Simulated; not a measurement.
# SiNi3Mo2: from a guess to a relaxed structure

The task: take a trial cell of SiNi3Mo2 to zero force and stress.

Method: DFT PBE, scalar-relativistic, plane waves, PAW.

1 further run of the same task is left out (it didn't finish).

## (1) The starting structure

It takes space group I4/mmm (No. 139, tetragonal). Conventional cell: a = 5.051 Å, b = 5.051 Å, c = 7.496 Å, α = 90.00°, β = 90.00°, γ = 90.00°. Around Si (site symmetry 4/mmm) lie 2 Ni at 1.59 Å. Around Ni (site symmetry 4mm) lie 1 Si at 1.59 Å. Ni (site symmetry 4/mmm) is surrounded by 2 Ni at 2.16 Å. Mo (site symmetry mmm) is surrounded by 2 Si at 2.53 Å and 2 Ni at 2.53 Å.

Structure file:

```xyz
6
Lattice="-2.5255 2.5255 3.7480 2.5255 -2.5255 3.7480 2.5255 2.5255 -3.7480" Properties=species:S:1:pos:R:3 pbc="T T T"
Si    0.0000    0.0000    0.0000
Ni    0.0000    0.0000    1.5920
Ni    0.0000    0.0000    5.9039
Ni    0.0000    0.0000    3.7480
Mo    0.0000    2.5255    0.0000
Mo    2.5255    0.0000    0.0000
```

The cell is invented: random cell by space group and Wyckoff sites (I4/mmm, No. 139). Lengths come from tabulated atomic sizes and are only a guess.

## (2) Probe: one point on a coarse mesh

The input, input.yaml:

```yaml
crystal:
  lattice:
    - [-2.52553755, 2.52553755, 3.7479501]
    - [2.52553755, -2.52553755, 3.7479501]
    - [2.52553755, 2.52553755, -3.7479501]
  atoms:
    - { symbol: Si, position: [0.0, 0.0, 0.0] }
    - { symbol: Ni, position: [0.21237854, 0.21237854, 0.0], spin: 2.0 }
    - { symbol: Ni, position: [0.78762146, 0.78762146, 0.0], spin: 2.0 }
    - { symbol: Ni, position: [0.5, 0.5, 0.0], spin: 2.0 }
    - { symbol: Mo, position: [0.5, 0.0, 0.5] }
    - { symbol: Mo, position: [0.0, 0.5, 0.5] }
basis:
  ecutwfc: 420
kpoints:
  mp_grid: { grid: [6, 6, 6] }
hamiltonian:
  xc: pbe
scf:
  occupations: { method: gaussian, width: 0.1 }
  lower_state_search: "off"
output:
  forces: true
  stress: true
  eigenvalues: true
  populations: true
magnetization:
  spin_polarized: true
```

Run with:

```
$ dft run input.yaml --threads 4 --pin off --max-ram 8192MiB --backend cpu --events-out ev --progress --plain --runs-dir out
```

Standard output, shortened:

```text
[...]
SCF converged after 25 iterations
Magnetization: 1.0851 μB (43.5426 up, 42.4574 down)
Absolute magnetization: 1.1391 μB (∫|ρ↑−ρ↓|, with the PAW one-centre terms)
Spin contamination: 0.0136 ħ² per cell (⟨S²⟩ above its minimum at these occupations)
Per-site moments (μB) at R_I (Å): [(-0.0019261981561722792, 0.6566869404404546), (0.08094081513743398, 0.6566869404404546), (0.08094081513743394, 0.6566869404404546), (0.3318708051266613, 0.8893424758095455), (0.219533298662808, 1.041784239375), (0.2195332986628079, 1.041784239375)]
Free energy (F): -28053.370538 eV
[...]
E sigma→0 (E₀):  -28053.349642 eV
Entropy (-TS):   -0.041791 eV (-6.965 meV/atom)
Fermi energy:    13.598020 eV
[...]
  atom   4  Ni    -0.00000000     0.00000000     0.00000000
  atom   5  Mo     0.00000000     0.00000000    -0.00000000
  atom   6  Mo     0.00000000     0.00000000    -0.00000000
[...]
--- Stress (GPa, compression-positive) ---
      -16.746195       0.000000      -0.000000
        0.000000     -16.746195      -0.000000
        0.000000       0.000000     111.448926
  P = ⅓ Tr σ = 25.9855 GPa (259.855 kbar)
--- Band table (eV; the first three rows and the last of 60) ---
[...]
--- Löwdin populations: 6 sites ---
  site symbol       q [e]    m [muB]
     0     Si      3.9895    -0.0023
     1     Ni     17.6946     0.0778
     2     Ni     17.6946     0.0778
     3     Ni     17.7706     0.3103
     4     Mo     14.0292     0.3166
     5     Mo     14.0292     0.3166
  spilling = 0.009213 (of n_electrons = 86.000000)
```

It took 12 s on 4 threads of Intel Xeon Platinum 8488C (Sapphire Rapids), shared host; peak memory 0.67 GiB.

By site:

```tsv
atom	moment in the atom's sphere (μB)	Löwdin electrons
Si1	0.00	3.99
Ni2	0.08	17.69
Ni3	0.08	17.69
Ni4	0.33	17.77
Mo5	0.22	14.03
Mo6	0.22	14.03
```

The Löwdin counts miss 0.79 of the 86 electrons, which the atomic orbitals do not span, so they are no charges.

The probe gives pressure 26.0 GPa, largest force 18.62 eV/Å, gap on this mesh none (metal). A cheap, loose relaxation comes first.

## (3) A loose first relaxation

input.yaml: that of step 2 with these lines changed.

```diff
@@ -28 +28,6 @@
   spin_polarized: true
+relax:
+  adjacent_minimum: "off"
+  f_tol: 0.04
+  max_steps: 70
+  cell: { stress_tol: 0.4 }
```

Run with:

```
$ dft run input.yaml --threads 4 --pin off --max-ram 8192MiB --backend cpu --events-out ev --progress --plain --runs-dir out
```

Standard output:

```text
Warning: RAYON_NUM_THREADS=4 ignored (pool sized by the plan → 4); use --threads N
Engine: dft, x86_64-unknown-linux-gnu
Pseudopotentials: kind: paw
Pseudopotential: Si, paw, valence charge 4, recommended cutoff 420 eV (normal), Si.paw
Pseudopotential: Ni, paw, valence charge 18, recommended cutoff 420 eV (normal), Ni.paw
Pseudopotential: Mo, paw, valence charge 14, recommended cutoff 420 eV (normal), Mo.paw
Functional definition: PBE
  parameter kappa = 0.804
  parameter beta = 0.06672455060314922
  exchange = pbe_x(kappa = kappa, mu = beta*pi^2/3)
  correlation = pbe_c(beta = beta)
Crystal: 6 atoms, lattice volume = 95.623 Å³
Basis set: ecut = 420 eV, 1857 PW (Γ), exchange–correlation on 72×72×72 points (8 copies of the dense FFT grid, shifted against one another)
Bands: 56, of which v1, the nominal top of the filled ones, is band 43 counted from 1 (42 counted from 0)
Symmetry: 16 space group operations
Space group: I4/mmm (ITA 139), of the structure as read, at distance tolerance 4.6e-5 Å
Magnetic group: BNS 139.531 (UNI 1191), of the structure as read, at distance tolerance 4.6e-5 Å
k-points: 30 of 216
Non-local potential: Si, projectors of the file, l = 0: 2, l = 1: 2, l = 2: 2
Non-local potential: Ni, projectors of the file, l = 0: 3, l = 1: 2, l = 2: 3, l = 3: 1
Non-local potential: Mo, projectors of the file, l = 0: 3, l = 1: 2, l = 2: 2, l = 3: 1
PAW form: soft (Blöchl's): semilocal exchange-correlation on the pseudo side does not see the compensation charge
PAW one-centre angular grid: Si, 110 points (default); XC on 64 Gauss nodes
PAW one-centre angular grid: Ni, 590 points (default); XC on 64 Gauss nodes
PAW one-centre angular grid: Mo, 590 points (default); XC on 64 Gauss nodes
Initial density: superposition of atomic densities (chi_scale 0.1, normalization cell)
Starting moments: Σ|m| = 6 μB on 3 of 6 sites
Initial wavefunctions: pseudopotential atomic-orbital guess
Functional: x = pbe(κ = 0.804, μ = 0.2195149727645171), c = pbe(β = 0.06672455060314922)
SCF iter   1: F=—  HF=-28065.858611 eV  |F-HF|=—  |Δ(HF+E_count)|=         —  Δρ=2.68e-1 (↑8.33e-2 ↓2.68e-1)  dr2=9.83e1  dr2_m=1.90e1  M=0.705 μB ∫|m|=0.780 μB  β_m=0.30  ethr=3.10e-3  ⟨swp⟩=6.3  Hψ=14383  notcnv=0  defer=2
preconditioner: auto → Kerker (q_TF=auto, 2.680 Å⁻¹)  [metal: Δε(μ)=0.015 eV  Ē_g=8.421 eV  σ=0.100 eV  W_gap=0.08  n_scr=26 (ndim 8)  ℏωp=25.8 eV  f_vac=0.000  D(μ)=5.36/eV (n_scr^D=58)]
spin=Collinear: Kerker preconditioning applied to the charge; magnetization (m = ρ↑ − ρ↓) channel mixes plain (no charge-response kernel on spin).
SCF iter   2: F=—  HF=-28055.410476 eV  |F-HF|=—  |Δ(HF+E_count)|=    1.04e1  Δρ=1.43e-1 (↑1.43e-1 ↓8.87e-2)  dr2=1.73e1  dr2_m=7.50e0  M=2.757 μB ∫|m|=3.023 μB  β_m=0.30  ethr=3.10e-3  ⟨swp⟩=3.6  Hψ=7510  notcnv=0  defer=301
SCF iter   3: F=—  HF=-28053.790128 eV  |F-HF|=—  |Δ(HF+E_count)|=    1.62e0  Δρ=1.58e-1 (↑9.43e-2 ↓1.58e-1)  dr2=1.45e1  dr2_m=1.22e1  M=1.819 μB ∫|m|=2.054 μB  β_m=0.30  ethr=3.10e-3  ⟨swp⟩=2.7  Hψ=7082  notcnv=0  defer=308
SCF iter   4: F=—  HF=-28052.368724 eV  |F-HF|=—  |Δ(HF+E_count)|=    1.42e0  Δρ=9.90e-2 (↑9.90e-2 ↓9.64e-2)  dr2=3.18e0  dr2_m=7.54e0  M=2.733 μB ∫|m|=3.040 μB  β_m=0.30  ethr=3.10e-3  ⟨swp⟩=2.6  Hψ=5604  notcnv=0  defer=304
SCF iter   5: F=—  HF=-28052.212418 eV  |F-HF|=—  |Δ(HF+E_count)|=   1.56e-1  Δρ=9.60e-2 (↑9.60e-2 ↓8.06e-2)  dr2=6.77e-1  dr2_m=6.72e0  M=2.875 μB ∫|m|=3.202 μB  β_m=0.30  ethr=3.10e-3  ⟨swp⟩=2.1  Hψ=4143  notcnv=0  defer=289
SCF iter   6: F=—  HF=-28053.045340 eV  |F-HF|=—  |Δ(HF+E_count)|=   8.33e-1  Δρ=1.22e-1 (↑5.73e-2 ↓1.22e-1)  dr2=5.80e0  dr2_m=6.75e0  M=2.058 μB ∫|m|=2.344 μB  β_m=0.30  ethr=7.87e-4  ⟨swp⟩=3.0  Hψ=6030  notcnv=0  defer=282
SCF iter   7: F=—  HF=-28052.594016 eV  |F-HF|=—  |Δ(HF+E_count)|=   4.51e-1  Δρ=7.32e-2 (↑7.32e-2 ↓6.40e-2)  dr2=1.04e-1  dr2_m=4.11e0  M=2.748 μB ∫|m|=3.067 μB  β_m=0.30  ethr=7.87e-4  ⟨swp⟩=2.8  Hψ=5540  notcnv=0  defer=303
SCF iter   8: F=—  HF=-28052.860137 eV  |F-HF|=—  |Δ(HF+E_count)|=   2.66e-1  Δρ=6.49e-2 (↑5.41e-2 ↓6.49e-2)  dr2=2.02e-1  dr2_m=3.09e0  M=2.472 μB ∫|m|=2.750 μB  β_m=0.30  ethr=1.21e-4  ⟨swp⟩=1.9  Hψ=4485  notcnv=0  defer=299
Mixer restart at iter 8: flushing history
spin-set hold released at iteration 8 (the charge has settled, or the pull on large starting moments outlasts its swing): the magnetisation degrees of freedom join the quasi-Newton model from the next iteration; the mixer history was flushed
SCF iter   9: F=—  HF=-28053.035446 eV  |F-HF|=—  |Δ(HF+E_count)|=   1.75e-1  Δρ=4.72e-2 (↑4.72e-2 ↓4.15e-2)  dr2=9.45e-2  dr2_m=1.70e0  M=2.415 μB ∫|m|=2.673 μB  β_m=0.65  ethr=1.21e-4  ⟨swp⟩=2.0  Hψ=5136  notcnv=0  defer=299
SCF iter  10: F=—  HF=-28054.671964 eV  |F-HF|=—  |Δ(HF+E_count)|=    1.64e0  Δρ=1.14e-1 (↑3.51e-2 ↓1.14e-1)  dr2=1.54e1  dr2_m=1.83e0  M=1.366 μB ∫|m|=1.559 μB  β_m=0.29  ethr=1.10e-4  ⟨swp⟩=3.9  Hψ=8278  notcnv=0  defer=264  recentre
SCF iter  11: F=—  HF=-28053.291447 eV  |F-HF|=—  |Δ(HF+E_count)|=    1.38e0  Δρ=2.51e-2 (↑1.89e-2 ↓2.51e-2)  dr2=6.07e-2  dr2_m=4.22e-1  M=1.897 μB ∫|m|=2.081 μB  β_m=0.36  ethr=1.10e-4  ⟨swp⟩=3.6  Hψ=8334  notcnv=0  defer=295
SCF iter  12: F=—  HF=-28053.363664 eV  |F-HF|=—  |Δ(HF+E_count)|=   7.22e-2  Δρ=1.05e-2 (↑4.96e-3 ↓1.05e-2)  dr2=1.01e-1  dr2_m=3.36e-2  M=1.524 μB ∫|m|=1.656 μB  β_m=0.46  ethr=7.06e-5  ⟨swp⟩=2.0  Hψ=5089  notcnv=0  defer=284
SCF iter  13: F=—  HF=-28053.363464 eV  |F-HF|=—  |Δ(HF+E_count)|=   2.00e-4  Δρ=5.91e-3 (↑2.91e-3 ↓5.91e-3)  dr2=1.83e-2  dr2_m=1.52e-2  M=1.467 μB ∫|m|=1.583 μB  β_m=0.73  ethr=7.06e-5  ⟨swp⟩=1.1  Hψ=3112  notcnv=0  defer=284
SCF iter  14: F=—  HF=-28053.369479 eV  |F-HF|=—  |Δ(HF+E_count)|=   6.01e-3  Δρ=2.54e-3 (↑1.57e-3 ↓2.54e-3)  dr2=5.47e-3  dr2_m=2.08e-3  M=1.319 μB ∫|m|=1.397 μB  β_m=0.86  ethr=2.13e-5  ⟨swp⟩=2.2  Hψ=4611  notcnv=0  defer=284
SCF iter  15: F=—  HF=-28053.370206 eV  |F-HF|=—  |Δ(HF+E_count)|=   7.27e-4  Δρ=1.52e-3 (↑1.07e-3 ↓1.52e-3)  dr2=2.74e-3  dr2_m=5.11e-4  M=1.243 μB ∫|m|=1.309 μB  β_m=0.86  ethr=6.37e-6  ⟨swp⟩=2.0  Hψ=4554  notcnv=0  defer=284
SCF iter  16: F=—  HF=-28053.370258 eV  |F-HF|=—  |Δ(HF+E_count)|=   5.18e-5  Δρ=1.11e-3 (↑4.42e-4 ↓1.11e-3)  dr2=1.39e-3  dr2_m=2.30e-4  M=1.201 μB ∫|m|=1.263 μB  β_m=0.93  ethr=3.18e-6  ⟨swp⟩=2.1  Hψ=4060  notcnv=0  defer=284
SCF iter  17: F=—  HF=-28053.370374 eV  |F-HF|=—  |Δ(HF+E_count)|=   1.16e-4  Δρ=4.95e-4 (↑4.95e-4 ↓3.11e-4)  dr2=4.50e-4  dr2_m=4.89e-5  M=1.162 μB ∫|m|=1.222 μB  β_m=0.96  ethr=1.61e-6  ⟨swp⟩=1.8  Hψ=3609  notcnv=0  defer=284
SCF iter  18: F=—  HF=-28053.370461 eV  |F-HF|=—  |Δ(HF+E_count)|=   8.73e-5  Δρ=4.75e-4 (↑4.71e-4 ↓4.75e-4)  dr2=7.04e-4  dr2_m=1.40e-5  M=1.129 μB ∫|m|=1.187 μB  β_m=0.96  ethr=5.23e-7  ⟨swp⟩=1.7  Hψ=3552  notcnv=0  defer=284
SCF iter  19: F=—  HF=-28053.370454 eV  |F-HF|=—  |Δ(HF+E_count)|=   7.18e-6  Δρ=2.59e-4 (↑2.03e-4 ↓2.59e-4)  dr2=1.38e-4  dr2_m=6.98e-6  M=1.113 μB ∫|m|=1.169 μB  β_m=0.91  ethr=5.23e-7  ⟨swp⟩=1.9  Hψ=3628  notcnv=0  defer=284
SCF iter  20: F=—  HF=-28053.370461 eV  |F-HF|=—  |Δ(HF+E_count)|=   7.21e-6  Δρ=1.03e-4 (↑1.03e-4 ↓1.01e-4)  dr2=2.27e-5  dr2_m=2.04e-6  M=1.101 μB ∫|m|=1.156 μB  β_m=0.86  ethr=1.61e-7  ⟨swp⟩=1.2  Hψ=3091  notcnv=0  defer=284
SCF iter  21: F=—  HF=-28053.370538 eV  |F-HF|=—  |Δ(HF+E_count)|=   7.71e-5  Δρ=6.66e-5 (↑4.92e-5 ↓6.66e-5)  dr2=1.15e-5  dr2_m=2.35e-7  M=1.090 μB ∫|m|=1.144 μB  β_m=0.83  ethr=2.64e-8  ⟨swp⟩=2.0  Hψ=4353  notcnv=0  defer=284
SCF iter  22: F=—  HF=-28053.370538 eV  |F-HF|=—  |Δ(HF+E_count)|=   2.92e-7  Δρ=3.32e-5 (↑2.11e-5 ↓3.32e-5)  dr2=2.20e-6  dr2_m=7.79e-8  M=1.088 μB ∫|m|=1.142 μB  β_m=0.91  ethr=1.34e-8  ⟨swp⟩=1.1  Hψ=3098  notcnv=0  defer=284
iter 23 did not close the SCF: its close was put off for a magnetic moment that had not settled (scf_convergence_deferred on its scf_iter line)
SCF iter  23: F=-28053.370538 eV  HF=-28053.370538 eV  |F-HF|=3.33e-8  |Δ(HF+E_count)|=   4.41e-8  Δρ=5.68e-6 (↑5.68e-6 ↓4.43e-6)  dr2=4.69e-8  dr2_m=4.25e-9  M=1.085 μB ∫|m|=1.139 μB  β_m=0.89  ethr=1.16e-10  ⟨swp⟩=10.5  Hψ=16329  notcnv=0
SCF iter  24: F=—  HF=-28053.370538 eV  |F-HF|=—  |Δ(HF+E_count)|=   4.96e-9  Δρ=6.45e-6 (↑5.75e-6 ↓6.45e-6)  dr2=1.13e-7  dr2_m=1.22e-9  M=1.085 μB ∫|m|=1.139 μB  β_m=0.92  ethr=5.46e-11  ⟨swp⟩=2.0  Hψ=4665  notcnv=0
SCF iter  25: F=-28053.370538 eV  HF=-28053.370538 eV  |F-HF|=1.50e-8  |Δ(HF+E_count)|=   3.57e-9  Δρ=2.34e-6 (↑2.34e-6 ↓2.28e-6)  dr2=1.50e-8  dr2_m=3.36e-10  M=1.085 μB ∫|m|=1.139 μB  ethr=5.46e-11  ⟨swp⟩=2.0  Hψ=9115  notcnv=0
SCF 1 converged in 25 iterations: F = -28053.370538 eV  dr2 = 1.50e-8
relax step   1: F+E_penalty+E_count = -28053.37053779 eV  Δ(F+E_penalty+E_count) = +0.000e0 eV  max|allowed force component| = 1.862e1 eV/Å  Δτ_max = 0.0000 Å  P = +25.986 GPa  Ω = 95.623 Å³  (25 SCF iters, dr2 threshold 1.00e-7 eV, accepted)
[... from here on, the SCF cycles and remarks between the steps are left out ...]
relax step   2: F+E_penalty+E_count = -28058.95504237 eV  Δ(F+E_penalty+E_count) = -5.585e0 eV  max|allowed force component| = 6.642e0 eV/Å  Δτ_max = 0.1147 Å  P = +10.453 GPa  Ω = 95.163 Å³  energy of the carried Pulay correction = +1.796e-4 eV  (18 SCF iters, dr2 threshold 6.00e-7 eV, accepted)
relax step   3: F+E_penalty+E_count = -28060.80162998 eV  Δ(F+E_penalty+E_count) = -1.847e0 eV  max|allowed force component| = 2.539e0 eV/Å  Δτ_max = 0.0568 Å  P = +10.556 GPa  Ω = 91.849 Å³  energy of the carried Pulay correction = +1.502e-3 eV  (16 SCF iters, dr2 threshold 6.00e-7 eV, accepted)
relax step   4: F+E_penalty+E_count = -28061.30780707 eV  Δ(F+E_penalty+E_count) = -5.062e-1 eV  max|allowed force component| = 8.127e-1 eV/Å  Δτ_max = 0.0321 Å  P = +0.300 GPa  Ω = 97.182 Å³  energy of the carried Pulay correction = -6.033e-4 eV  (17 SCF iters, dr2 threshold 6.00e-7 eV, accepted)
relax step   5: F+E_penalty+E_count = -28061.34510606 eV  Δ(F+E_penalty+E_count) = -3.730e-2 eV  max|allowed force component| = 3.697e-1 eV/Å  Δτ_max = 0.0513 Å  P = +0.708 GPa  Ω = 96.723 Å³  energy of the carried Pulay correction = -4.267e-4 eV  (17 SCF iters, dr2 threshold 6.00e-7 eV, accepted)
relax step   6: F+E_penalty+E_count = -28061.35359150 eV  Δ(F+E_penalty+E_count) = -8.485e-3 eV  max|allowed force component| = 1.437e-3 eV/Å  Δτ_max = 0.0179 Å  P = -0.043 GPa  Ω = 97.233 Å³  energy of the carried Pulay correction = -6.229e-4 eV  (12 SCF iters, dr2 threshold 6.00e-7 eV, accepted)
relax step   7: F+E_penalty+E_count = -28061.39486657 eV  Δ(F+E_penalty+E_count) = -4.128e-2 eV  max|allowed force component| = 9.821e-3 eV/Å  Δτ_max = 0.0000 Å  P = +0.675 GPa  Ω = 97.233 Å³  stress off target by 1.87e0 GPa  SCF on the basis re-selected at this cell (its energy is not comparable with the rows above)  (13 SCF iters)
relax step   8: F+E_penalty+E_count = -28061.39794139 eV  Δ(F+E_penalty+E_count) = -3.075e-3 eV  max|allowed force component| = 1.748e-3 eV/Å  Δτ_max = 0.0005 Å  P = +0.107 GPa  Ω = 97.698 Å³  energy of the carried Pulay correction = -1.581e-4 eV  (13 SCF iters, dr2 threshold 6.00e-7 eV, accepted)
relax step   9: F+E_penalty+E_count = -28061.39810857 eV  Δ(F+E_penalty+E_count) = -1.672e-4 eV  max|allowed force component| = 1.725e-3 eV/Å  Δτ_max = 0.0000 Å  P = +0.103 GPa  Ω = 97.698 Å³  stress off target by 2.47e-1 GPa  SCF on the basis re-selected at this cell (its energy is not comparable with the rows above)  (6 SCF iters)
basis re-selected at this cell: Δ(F+E_penalty+E_count) = -1.672e-4 eV, ΔP = -0.004 GPa vs the last step (what re-selecting the basis moved, of the pressure what is left beyond the Pulay correction that the steps carried, after the strain that the cell walked since its last selection, with what the two solves' SCF thresholds leave and, on support functions, any second-order correction that the steps lacked; it is no measure of the basis error at this ecutwfc). This SCF's stress stands 2.47e-1 GPa from its target on what of the cell is left free (relax.cell.stress_tol is 4.00e-1 GPa) and its largest allowed force component is 1.73e-3 eV/Å (relax.f_tol is 4.00e-2 eV/Å): within both
SCF converged after 6 iterations
Magnetization: 0.9753 μB (43.4876 up, 42.5124 down)
Absolute magnetization: 1.0231 μB (∫|ρ↑−ρ↓|, with the PAW one-centre terms)
Spin contamination: 0.0141 ħ² per cell (⟨S²⟩ above its minimum at these occupations)
Per-site moments (μB) at R_I (Å): [(0.004721441714184872, 0.8785464922149552), (0.1789405963200308, 0.8785464922149552), (0.17894059632003054, 0.8785464922149563), (0.26753276179807767, 0.9223951543938527), (0.12148463702496685, 0.9756625816590652), (0.1214846370249665, 0.9756625816590652)]
Free energy (F): -28061.398109 eV
Harris-Foulkes:  -28061.398109 eV  (|F-HF|=9.71e-10)
Internal energy: -28061.352108 eV  (E = F + TS)
E sigma→0 (E₀):  -28061.375108 eV
Entropy (-TS):   -0.046001 eV (-7.667 meV/atom)
Fermi energy:    13.236167 eV
--- Per-component energies (eV) ---
  E_band       = -1396.570694
  E_kinetic    = 1769.621948
  E_local      = -15765.707332  (includes V_loc(G=0)·N_el)
  E_nonlocal   = 2232.280938
  E_hartree    = 6538.004142
  E_xc         = -671.738980
  E_vxc        = -826.014941  (∫ρ·V_xc dr)
  E_paw        = -11813.830213  (= ΣΔE_a)
  E_vpaw       = -1882.766627  (= ΣTr[D̂ρ^β])
  E_aug_tail   = 0.001684  (compensation charges beyond the density's cutoff)
  E_ewald      = -10349.984294
  E_smearing   = -0.046001  (= −TS)
  E_closure    = 0.000000  (closes the sum)
  Σ components = -28061.398109   (vs F -28061.398109, Δ=0.00e0)
--- Forces (eV/Å), atoms counted from 1 ---
  atom   1  Si    -0.00000000     0.00000000     0.00000000
  atom   2  Ni    -0.00000000    -0.00000000     0.00172537
  atom   3  Ni    -0.00000000     0.00000000    -0.00172537
  atom   4  Ni     0.00000000     0.00000000     0.00000000
  atom   5  Mo     0.00000000     0.00000000     0.00000000
  atom   6  Mo     0.00000000     0.00000000     0.00000000
  max |Σ_I F_I| component: 3.47e-18 eV/Å
--- Stress (GPa, compression-positive) ---
        0.031260       0.000000       0.000000
        0.000000       0.031260      -0.000000
        0.000000       0.000000       0.247018
  P = ⅓ Tr σ = 0.1032 GPa (1.032 kbar)
--- Band table (eV; the first three rows and the last of 60) ---
  k-point 0 ↑: bands = ["-90.5958", "-89.5207", "-89.5206", "-51.0210", "-51.0210", "-50.9695", "-50.3001", "-50.2770", "-49.7467", "-49.7467", "-49.7441", "-49.7441", "-47.8599", "-47.8412", "-22.0173", "-22.0173", "-22.0060", "-21.9846", "-21.8555", "-21.8555", "3.6077", "8.0329", "8.7183", "9.3588", "9.4738", "9.5943", "9.5943", "10.0966", "10.4597", "10.6764", "10.6764", "11.1921", "11.1921", "11.7830", "11.9927", "12.4961", "12.7152", "12.7366", "13.0070", "13.0070", "13.1002", "13.1433", "13.3637", "14.1920", "14.1920", "14.1933", "14.1933", "14.7036", "14.9174", "15.1000", "18.4759", "18.4759", "18.6669", "19.1176", "19.3403", "19.3437"]
[... 3 lines left out ...]
--- Relaxed structure (7 steps of the walk, 7 accepted, 2 SCFs on fresh bases) ---
  F+E_penalty+E_count = -28061.39810857 eV   max|allowed force component| = 1.725e-3 eV/Å   (the final SCF, on the basis selected at the relaxed cell)
  cell:  # Å, volume = 97.6983 Å³
    - [-2.3652426222037946, 2.3652426222037946, 4.365919143294081]
    - [2.3652426222037946, -2.3652426222037946, 4.365919143294081]
    - [2.3652426222037946, 2.3652426222037946, -4.365919143294081]
  atoms:
    - { symbol: Si, position: [6.171279160402222e-19, 6.171279160402222e-19, 1.5204478795756332e-36] }
    - { symbol: Ni, position: [0.24391309231736277, 0.24391309231736277, 1.0936724328966291e-36] }
    - { symbol: Ni, position: [0.756086907682637, 0.756086907682637, 5.894412177321612e-36] }
    - { symbol: Ni, position: [0.49999999999999994, 0.49999999999999994, -5.1259662856278365e-36] }
    - { symbol: Mo, position: [0.49999999999999994, 6.171279160402221e-19, 0.49999999999999994] }
    - { symbol: Mo, position: [6.171279160402221e-19, 0.49999999999999994, 0.49999999999999994] }
--- Löwdin populations: 6 sites ---
  site symbol       q [e]    m [muB]
     0     Si      4.2386     0.0083
     1     Ni     17.5813     0.1717
     2     Ni     17.5813     0.1717
     3     Ni     17.6906     0.2515
     4     Mo     14.0810     0.1914
     5     Mo     14.0810     0.1914
  spilling = 0.008675 (of n_electrons = 86.000000)
```

Run time: 56 s. Hardware: 4 threads of Intel Xeon Platinum 8488C (Sapphire Rapids), shared host; peak memory 0.71 GiB.

Relaxation path:

| step | E - E(step 1) (eV/cell) | largest force component (eV/Å) | pressure (GPa) | volume (Å³) |
| --- | --- | --- | --- | --- |
| 1 | 0.0000 | 18.6243 | 25.99 | 95.62 |
| 2 | -5.5845 | 6.6424 | 10.45 | 95.16 |
| 3 | -7.4311 | 2.5388 | 10.56 | 91.85 |
| 4 | -7.9373 | 0.8127 | 0.30 | 97.18 |
| 5 | -7.9746 | 0.3697 | 0.71 | 96.72 |
| 6 | -7.9831 | 0.0014 | -0.04 | 97.23 |
| 7 | -8.0243 | 0.0098 | 0.68 | 97.23 |
| 8 | -8.0274 | 0.0017 | 0.11 | 97.70 |
| 9 | -8.0276 | 0.0017 | 0.10 | 97.70 |

Step 1 is the start. Steps 7, 9 each repeat the geometry before them on a plane-wave basis chosen anew, so the energy can jump there without any move.

Lengths and angles in the start's conventional setting:

|  | before | after | change |
| --- | --- | --- | --- |
| a (Å) | 5.051 | 4.730 | -6.3 % |
| b (Å) | 5.051 | 4.730 | -6.3 % |
| c (Å) | 7.496 | 8.732 | +16.5 % |
| volume (Å³/atom) | 15.94 | 16.28 | +2.2 % |
| shortest distance (Å) | 1.592 | 2.130 | +33.8 % |
| space group (0.01 Å) | I4/mmm | I4/mmm | same |

The run keeps the 16 symmetry operations of the start, so it could not have lowered the symmetry.

By site:

```tsv
atom	moment in the atom's sphere (μB)	Löwdin electrons
Si1	0.00	4.24
Ni2	0.18	17.58
Ni3	0.18	17.58
Ni4	0.27	17.69
Mo5	0.12	14.08
Mo6	0.12	14.08
```

The Löwdin counts miss 0.75 of the 86 electrons, which the atomic orbitals do not span, so they are no charges.

(Part 1 of 3 ends here.)
